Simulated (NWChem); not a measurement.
## ethylene glycol (C₂H₆O₂)

```xyz
10

O      1.3394    -0.5140     0.0168
C      0.6212     0.6720    -0.2370
C     -0.8180     0.2591    -0.4526
O     -1.3084    -0.4350     0.6556
H      2.2021    -0.2896     0.3758
H      0.6709     1.3635     0.6262
H      1.0037     1.2079    -1.1282
H     -1.4438     1.1528    -0.6069
H     -0.8765    -0.3479    -1.3802
H     -0.6229    -1.0811     0.8715
```
Charge 0, spin multiplicity 1.

Program: NWChem. All single points use one geometry, from PBE0/def2-SVP, a minimum by its harmonic frequencies. It is one conformer; others weren't searched.

Symmetry labels belong to the abelian group C1 used in the runs, with the axes of the coordinates shown.

Question: List the lowest 3 singlet excitations that CIS/def2-SVP gives, with oscillator strengths.

Answer: 
```
state  symmetry  energy (eV)  wavelength (nm)      f
-----  --------  -----------  ---------------  -----
1             a         9.31              133  0.001
2             a         9.97              124  0.002
3             a        11.03              112  0.001
```
